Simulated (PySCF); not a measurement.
# C₅H₁₀Si₂: a tour of settings, part 2 of 2

PySCF 2.14.0. Atoms count from 0. The steps go on from the part before.

## (5) J couplings: B97-D/pcSseg-1

Job settings and geometry (Å):

```
{"job": {"kind": "j", "xc": "B97-D", "basis": "pcSseg-1", "scf": {"guess": "sap"}}, "charge": 0, "multiplicity": 1}
C      3.546220     0.455771     0.023922
C      2.169551     0.035703    -0.152138
C      1.033940    -0.322080    -0.305288
C     -0.335408    -0.713076    -0.463075
Si    -1.553194     0.637156    -1.127344
C     -2.659046     0.262435     0.394142
Si    -1.369122    -0.933767     1.158764
H      3.598500     1.280017     0.736301
H      3.964317     0.788023    -0.927242
H      4.148855    -0.371626     0.400940
H     -0.363946    -1.614581    -1.080999
H     -2.147784     0.325076    -2.430452
H     -0.986053     1.984929    -1.138518
H     -3.605044    -0.211948     0.144819
H     -2.901477     1.126717     1.006471
H     -1.841163    -2.301483     1.395201
H     -0.706144    -0.415235     2.354585
```

Method: B97-D/pcSseg-1 indirect spin-spin coupling, non-relativistic, gas phase.

Log:

```text
final grid: 133616 points
cycle   1  E = -760.7354203592  dE =  1.170e+01  |g| = 5.241e+00  |ddm| = 4.607e+01
cycle   2  E = -735.8585792981  dE =  2.488e+01  |g| = 1.086e+01  |ddm| = 4.612e+01
cycle   3  E = -764.7744913906  dE = -2.892e+01  |g| = 5.117e+00  |ddm| = 1.417e+01
cycle   4  E = -773.8674950069  dE = -9.093e+00  |g| = 2.057e+00  |ddm| = 1.269e+01
cycle   5  E = -774.1207362722  dE = -2.532e-01  |g| = 1.995e+00  |ddm| = 3.855e+00
cycle   6  E = -775.1018268224  dE = -9.811e-01  |g| = 7.643e-01  |ddm| = 2.414e+00
cycle   7  E = -775.2210870351  dE = -1.193e-01  |g| = 3.225e-01  |ddm| = 8.298e-01
cycle   8  E = -775.2420498027  dE = -2.096e-02  |g| = 1.614e-01  |ddm| = 4.813e-01
cycle   9  E = -775.2484324738  dE = -6.383e-03  |g| = 5.573e-02  |ddm| = 2.177e-01
cycle  10  E = -775.2492663032  dE = -8.338e-04  |g| = 1.193e-02  |ddm| = 7.143e-02
cycle  11  E = -775.2493009337  dE = -3.463e-05  |g| = 5.016e-03  |ddm| = 1.882e-02
cycle  12  E = -775.2493071030  dE = -6.169e-06  |g| = 1.457e-03  |ddm| = 6.590e-03
cycle  13  E = -775.2493076214  dE = -5.184e-07  |g| = 3.515e-04  |ddm| = 1.873e-03
cycle  14  E = -775.2493076547  dE = -3.328e-08  |g| = 9.840e-05  |ddm| = 5.351e-04
cycle  15  E = -775.2493076562  dE = -1.534e-09  |g| = 5.637e-05  |ddm| = 1.930e-04
cycle  16  E = -775.2493076572  dE = -9.677e-10  |g| = 3.497e-06  |ddm| = 8.346e-05
converged SCF energy = -775.2493076572

Indirect spin-spin couplings (Hz)
  i      j    bonds     total        FC       PSO       DSO        SD
  0 C    1 C    1     83.236    84.493    -1.438     0.181         -
  0 C    2 C    2      8.461     8.750    -0.161    -0.128         -
  0 C    3 C    3      1.380     1.411     0.021    -0.052         -
  0 C    4 Si   4      2.002     2.017    -0.031     0.020    -0.004
  0 C    6 Si   4      2.001     2.015    -0.031     0.020    -0.004
  0 C    7 H    1    140.855   138.911     1.360     0.584         -
  0 C    8 H    1    140.919   138.984     1.353     0.582         -
  0 C    9 H    1    140.936   139.002     1.353     0.581         -
  0 C   10 H    4     -1.598    -1.563     0.167    -0.202         -
  1 C    2 C    1    210.450   204.231     6.039     0.179         -
  1 C    3 C    2      6.637     7.044    -0.311    -0.097         -
  1 C    4 Si   3     -9.731    -9.283    -0.322     0.023    -0.149
  1 C    5 C    4      0.376     0.453    -0.028    -0.049         -
  1 C    6 Si   3     -9.722    -9.277    -0.321     0.024    -0.147
  1 C    7 H    2    -11.866   -11.798     0.100    -0.167         -
  1 C    8 H    2    -11.801   -11.728     0.100    -0.173         -
  1 C    9 H    2    -11.762   -11.691     0.103    -0.174         -
  1 C   10 H    3      6.873     6.661     0.543    -0.331         -
  1 C   11 H    4      0.442     0.497     0.167    -0.222         -
  1 C   12 H    4     -0.174    -0.144    -0.067     0.037         -
  1 C   14 H    5      0.339     0.388     0.107    -0.156         -
  1 C   15 H    4      0.447     0.502     0.168    -0.222         -
  1 C   16 H    4     -0.174    -0.144    -0.067     0.037         -
  2 C    3 C    1     82.451    84.102    -1.928     0.277         -
  2 C    4 Si   2     10.974    10.668     0.185    -0.022     0.143
  2 C    5 C    3      4.628     4.626     0.035    -0.033         -
  2 C    6 Si   2     10.986    10.682     0.184    -0.022     0.142
  2 C    7 H    3      6.006     5.778     0.595    -0.367         -
  2 C    8 H    3      5.810     5.599     0.577    -0.365         -
  2 C    9 H    3      5.799     5.589     0.575    -0.365         -
  2 C   10 H    2    -14.791   -14.763    -0.071     0.043         -
  2 C   11 H    3      1.053     1.153     0.106    -0.205         -
  2 C   12 H    3      2.774     2.684    -0.070     0.159         -
  2 C   13 H    4     -0.979    -0.913     0.233    -0.299         -
  2 C   14 H    4      1.934     1.984     0.115    -0.165         -
  2 C   15 H    3      1.052     1.152     0.106    -0.206         -
  2 C   16 H    3      2.771     2.682    -0.069     0.158         -
  3 C    4 Si   1    -69.944   -68.360     0.061    -0.120    -1.525
  3 C    5 C    2      8.922     8.975    -0.100     0.047         -
  3 C    6 Si   1    -69.824   -68.248     0.063    -0.120    -1.520
  3 C    7 H    4     -1.530    -1.519     0.155    -0.166         -
  3 C    8 H    4     -1.763    -1.755     0.157    -0.165         -
  3 C    9 H    4     -1.678    -1.670     0.157    -0.165         -
  3 C   10 H    1    135.961   133.232     1.589     1.139         -
  3 C   11 H    2      0.676     0.763     0.062    -0.150         -
  3 C   12 H    2     -1.047    -0.970     0.074    -0.151         -
  3 C   13 H    3      1.710     1.813     0.088    -0.191         -
  3 C   14 H    3      5.703     5.856     0.125    -0.278         -
  3 C   15 H    2      0.682     0.770     0.063    -0.151         -
  3 C   16 H    2     -1.040    -0.963     0.075    -0.151         -
  4 Si   5 C    1    -64.605   -63.674     0.583    -0.096    -1.417
  4 Si   6 Si   2    -13.440   -13.532    -0.172     0.007     0.258
  4 Si   7 H    5     -1.411    -1.429    -0.057     0.054     0.020
  4 Si   8 H    5     -3.504    -3.519    -0.050     0.050     0.015
  4 Si   9 H    5     -6.702    -6.695    -0.107     0.122    -0.022
  4 Si  10 H    2      8.317     8.631    -0.173     0.050    -0.191
  4 Si  11 H    1   -228.129  -228.158     0.952    -0.257    -0.666
  4 Si  12 H    1   -239.880  -239.900     0.994    -0.272    -0.702
  4 Si  13 H    2      5.454     5.650    -0.074     0.106    -0.229
  4 Si  14 H    2      5.315     5.521    -0.074     0.112    -0.245
  4 Si  15 H    3     -5.373    -5.688     0.013     0.254     0.048
  4 Si  16 H    3     -0.958    -1.254     0.046     0.197     0.052
  5 C    6 Si   1    -64.834   -63.898     0.579    -0.096    -1.419
  5 C   10 H    3      0.758     0.850     0.106    -0.197         -
  5 C   11 H    2      0.846     0.984     0.102    -0.240         -
  5 C   12 H    2      0.695     0.823     0.088    -0.216         -
  5 C   13 H    1    127.914   125.208     1.847     0.858         -
  5 C   14 H    1    128.707   126.053     1.803     0.852         -
  5 C   15 H    2      0.850     0.988     0.102    -0.240         -
  5 C   16 H    2      0.679     0.806     0.089    -0.216         -
  6 Si   7 H    5     -2.586    -2.602    -0.049     0.044     0.021
  6 Si   8 H    5     -6.924    -6.921    -0.108     0.122    -0.017
  6 Si   9 H    5     -2.107    -2.120    -0.058     0.061     0.010
  6 Si  10 H    2      8.312     8.627    -0.174     0.051    -0.192
  6 Si  11 H    3     -5.396    -5.711     0.013     0.254     0.049
  6 Si  12 H    3     -0.972    -1.267     0.046     0.197     0.052
  6 Si  13 H    2      5.457     5.654    -0.074     0.105    -0.228
  6 Si  14 H    2      5.243     5.451    -0.075     0.112    -0.245
  6 Si  15 H    1   -228.068  -228.098     0.952    -0.257    -0.666
  6 Si  16 H    1   -239.740  -239.761     0.994    -0.272    -0.702
  7 H    8 H    2    -11.501   -11.373     2.724    -2.851         -
  7 H    9 H    2    -11.517   -11.389     2.724    -2.853         -
  7 H   10 H    5      5.148     5.309     0.829    -0.989         -
  7 H   11 H    6     -0.218     0.027     0.385    -0.630         -
  7 H   13 H    7     -0.167     0.025     0.438    -0.630         -
  7 H   15 H    6     -0.160     0.079     0.350    -0.588         -
  8 H    9 H    2    -11.460   -11.329     2.727    -2.858         -
  8 H   10 H    5      1.319     1.404     0.486    -0.571         -
  8 H   13 H    7     -0.188     0.008     0.482    -0.679         -
  8 H   14 H    7     -0.154    -0.016     0.353    -0.491         -
  8 H   16 H    6     -0.192    -0.128     0.456    -0.519         -
  9 H   10 H    5      2.318     2.392     0.432    -0.506         -
  9 H   12 H    6     -0.186    -0.119     0.472    -0.540         -
  9 H   13 H    7     -0.180     0.016     0.489    -0.685         -
 10 H   11 H    3      3.509     3.396    -0.153     0.266         -
 10 H   12 H    3      1.968     2.725     1.154    -1.911         -
 10 H   13 H    4      1.431     1.588     0.461    -0.618         -
 10 H   14 H    4     -1.879    -1.370     1.354    -1.862         -
 10 H   15 H    3      3.493     3.383    -0.149     0.259         -
 10 H   16 H    3      1.980     2.738     1.154    -1.912         -
 11 H   12 H    2      5.005     6.192     0.825    -2.012         -
 11 H   13 H    3      3.888     3.880    -0.010     0.018         -
 11 H   14 H    3      1.385     2.082     1.033    -1.731         -
 11 H   15 H    4      1.484     1.930     0.444    -0.890         -
 11 H   16 H    4     -0.213     0.659     0.830    -1.701         -
 12 H   13 H    3      2.735     3.508     1.145    -1.918         -
 12 H   14 H    3      3.928     3.904    -0.035     0.059         -
 12 H   15 H    4     -0.213     0.659     0.829    -1.701         -
 12 H   16 H    4      0.539     0.793     0.222    -0.476         -
 13 H   14 H    2    -13.357   -13.923     2.566    -2.001         -
 13 H   15 H    3      3.893     3.885    -0.011     0.019         -
 13 H   16 H    3      2.728     3.501     1.143    -1.916         -
 14 H   15 H    3      1.397     2.093     1.033    -1.729         -
 14 H   16 H    3      3.925     3.901    -0.033     0.057         -
 15 H   16 H    2      4.951     6.133     0.821    -2.003         -
```

Run time: 33 s. Hardware: 1 thread of AMD EPYC 9R14, shared host; peak memory 0.74 GiB.

This basis has no tight s functions, so the Fermi-contact terms are rough.

Beyond four bonds or across contacts, the largest of 1 Hz or more: Si6–H8 -6.9 Hz, Si4–H9 -6.7 Hz, H7–H10 5.1 Hz, Si4–H8 -3.5 Hz.

A choice of the couplings up to four bonds, sorted by the number of bonds, with means over like pairs; isotopes 13C, 1H, 29Si:

```tsv
pair	bonds	J (Hz)	Fermi contact (Hz)	dihedral (°)
Si4–H12	1	-239.8	-239.8	–
Si4–H11	1	-228.1	-228.1	–
C1–C2	1	210.4	204.2	–
C0–H7	1	140.9	139.0	–
C3–H10	1	136.0	133.2	–
C5–H14	1	128.7	126.1	–
C5–H13	1	127.9	125.2	–
C0–C1	1	83.2	84.5	–
C2–C3	1	82.5	84.1	–
C2–H10	2	-14.8	-14.8	–
Si4–Si6	2	-13.4	-13.5	–
H13–H14	2	-13.4	-13.9	–
C1–H7	2	-11.8	-11.7	–
H7–H8	2	-11.5	-11.4	–
C2–Si4	2	11.0	10.7	–
C3–C5	2	8.9	9.0	–
C0–C2	2	8.5	8.8	–
Si4–H10	2	8.3	8.6	–
C1–Si4	3	-9.7	-9.3	–
C1–H10	3	6.9	6.7	–
C2–H7	3	5.9	5.7	–
C3–H14	3	5.7	5.9	–
Si4–H15	3	-5.4	-5.7	–
C2–C5	3	4.6	4.6	–
H12–H14	3	3.9	3.9	10
H11–H13	3	3.9	3.9	4
H10–H11	3	3.5	3.4	-9
C0–Si4	4	2.0	2.0	–
C2–H14	4	1.9	2.0	–
H10–H14	4	-1.9	-1.4	–
C3–H7	4	-1.7	-1.6	–
C0–H10	4	-1.6	-1.6	–
H11–H15	4	1.5	1.9	–
H10–H13	4	1.4	1.6	–
```

The spin-dipole term was solved for some atoms only; pairs without it lack that part.

Joined with the shifts from before (PBE0/pcSseg-1, scaled to CDCl3 for protons on carbon, raw for the others), the couplings predict the line list below for 400 MHz.

1H NMR δ 5.05 (m, 2H), 4.85 (m, 2H), 2.25 (sext of quint, J = 3.2, 1.8 Hz, 1H), 1.96 (d, J = 2.9 Hz, 3H), 0.66 (m, 1H), 0.62 (m, 1H).

## (6) TDDFT and polarisability: B97-2/def2-SVPD

Same as in step 5 but for these lines:

```diff
@@ -1,2 +1,2 @@
-{"job": {"kind": "j", "xc": "B97-D", "basis": "pcSseg-1", "scf": {"guess": "sap"}}, "charge": 0, "multiplicity": 1}
+{"job": {"kind": "uv", "xc": "B97-2", "basis": "def2-SVPD", "nstates": 25, "ntriplets": 5, "tda": false, "scf": {"conv": 1e-06}}, "charge": 0, "multiplicity": 1}
 C      3.546220     0.455771     0.023922
```

With the program's defaults for keys left out, this is: TDDFT B97-2/def2-SVPD, vertical, gas phase, core orbitals frozen in the response.

Log:

```text
final grid: 133616 points
cycle   1  E = -775.0426413202  dE =  6.113e-01  |g| = 5.004e-01  |ddm| = 9.489e+00
cycle   2  E = -775.0161240992  dE =  2.652e-02  |g| = 5.708e-01  |ddm| = 2.891e+00
cycle   3  E = -775.1129635768  dE = -9.684e-02  |g| = 6.574e-02  |ddm| = 1.413e+00
cycle   4  E = -775.1136105204  dE = -6.469e-04  |g| = 4.825e-02  |ddm| = 2.254e-01
cycle   5  E = -775.1141840670  dE = -5.735e-04  |g| = 1.532e-02  |ddm| = 9.312e-02
cycle   6  E = -775.1142398846  dE = -5.582e-05  |g| = 3.616e-03  |ddm| = 3.667e-02
cycle   7  E = -775.1142434575  dE = -3.573e-06  |g| = 5.866e-04  |ddm| = 2.031e-02
cycle   8  E = -775.1142435590  dE = -1.015e-07  |g| = 1.364e-04  |ddm| = 1.899e-03
converged SCF energy = -775.1142435590

Static polarisability (au): isotropic 112.446, principal 86.207 108.082 143.049

Singlet excitations
state   eV       nm        f      main configurations
  1   5.0948    243.4   0.01205   H->L 0.98
  2   5.4267    228.5   0.00111   H-1->L 0.98
  3   5.6542    219.3   0.00572   H->L+1 0.92
  4   5.9814    207.3   0.00375   H-1->L+1 0.78, H->L+3 0.15
  5   6.0882    203.6   0.00137   H->L+2 0.93
  6   6.2210    199.3   0.00249   H-1->L+3 0.86
  7   6.3612    194.9   0.13781   H->L+3 0.54, H-1->L+1 0.18, H-1->L+2 0.16
  8   6.4419    192.5   0.00100   H->L+4 0.88
  9   6.4457    192.4   0.05251   H-1->L+2 0.80, H->L+3 0.14
 10   6.6454    186.6   0.04213   H-2->L 0.89
 11   6.7512    183.6   0.00307   H-1->L+4 0.39, H->L+7 0.38
 12   6.7520    183.6   0.00404   H-1->L+4 0.56, H->L+7 0.26
 13   6.9546    178.3   0.00255   H->L+6 0.90
 14   7.0589    175.6   0.07828   H->L+5 0.91
 15   7.2270    171.6   0.04302   H->L+8 0.57, H-1->L+7 0.15, H->L+10 0.08
 16   7.2434    171.2   0.00556   H-1->L+6 0.89
 17   7.3301    169.1   0.00167   H-2->L+1 0.89
 18   7.3837    167.9   0.00175   H-1->L+5 0.93
 19   7.4428    166.6   0.04682   H->L+10 0.40, H->L+8 0.32, H-1->L+7 0.15
 20   7.4539    166.3   0.00100   H->L+9 0.81, H->L+7 0.14
 21   7.5221    164.8   0.00247   H-1->L+8 0.70, H-1->L+10 0.18
 22   7.5648    163.9   0.00032   H-3->L 0.88
 23   7.5884    163.4   0.00032   H-2->L+2 0.86
 24   7.7581    159.8   0.00808   H-1->L+9 0.66, H-1->L+7 0.15
 25   7.7985    159.0   0.00259   H-1->L+10 0.66, H-1->L+8 0.25

Triplet excitations (Tamm-Dancoff, eV): 4.9595 5.1960 5.3797 5.5001 5.6908
```

Wall time 38 s (1 thread of AMD EPYC 9R14, shared host); peak memory 0.89 GiB.

Key values: HOMO -6.24 eV, LUMO -0.26 eV; lowest singlet 5.09 eV.

## (7) Comparing the runs: electronic excitations

Excitations and ground-state properties, with basis size and wall time:

```tsv
run	lowest singlet (eV)	brightest (eV)	f	gap (eV)	α (Å³)	μ (D)	functions	time
PBE0/def2-SVPD	5.13	5.13	0.012	6.20	16.69	0.55	228	26 s
B97-2/def2-SVPD	5.09	6.36	0.138	5.99	16.66	0.56	228	38 s
```

## (8) Outcome

The summary covers parts 1 to 2.

```
                                                                quantity                                               value
                                  13C shifts against TMS (PBE0/pcSseg-1)                      84.7, 80.6, 6.6, 5.4, -7.8 ppm
  1H shifts against TMS (PBE0/pcSseg-1, means over atoms taken as alike)              5.05, 4.85, 2.28, 1.97, 0.58, 0.54 ppm
29Si shifts against TMS (PBE0/pcSseg-1, means over atoms taken as alike)                                           -23.6 ppm
                                         lowest singlet (PBE0/def2-SVPD)                         5.13 eV (242 nm), f = 0.012
                                                          lowest triplet                                             4.91 eV
                          largest coupling of the table (B97-D/pcSseg-1)  1J(Si,H) Si4–H12, -239.8 Hz (mean over like pairs)
                                             range of the lowest singlet                                     5.09 to 5.13 eV
                                           property runs in this session     5, of which 1 failed and 0 gave unsound results
```

What this shows: Single values in the summary come from the first sound run of each kind (PBE0/pcSseg-1; PBE0/def2-SVPD; B97-D/pcSseg-1), which need not be the best level. At PBE0/pcSseg-1: The widest tensor belongs to C2: span 268 ppm, with a paramagnetic part of -152 ppm. The lowest singlet, at 5.13 eV, is HOMO→LUMO 0.98 and is weak. The lowest triplet lies 0.22 eV below the lowest singlet (triplets in Tamm-Dancoff, singlets in full TDDFT). Of the pairs tabulated at B97-D/pcSseg-1, Si4–H12 (mean over like pairs) couples most strongly (-239.8 Hz; Fermi contact -239.8 Hz). Couplings across rotatable bonds belong to this one conformer; where others are populated, the observed values are averages. The lowest singlet runs from 5.09 eV (B97-2/def2-SVPD) to 5.13 eV (PBE0/def2-SVPD), while the orbital gap spans 5.99 to 6.20 eV: the excitation energy moves far less from run to run than the orbital gap does. The lowest state need not be the same one in every run. The runs solved for a few states only, so the brightest column depends on that window. Couplings from bases without tight functions are rough.
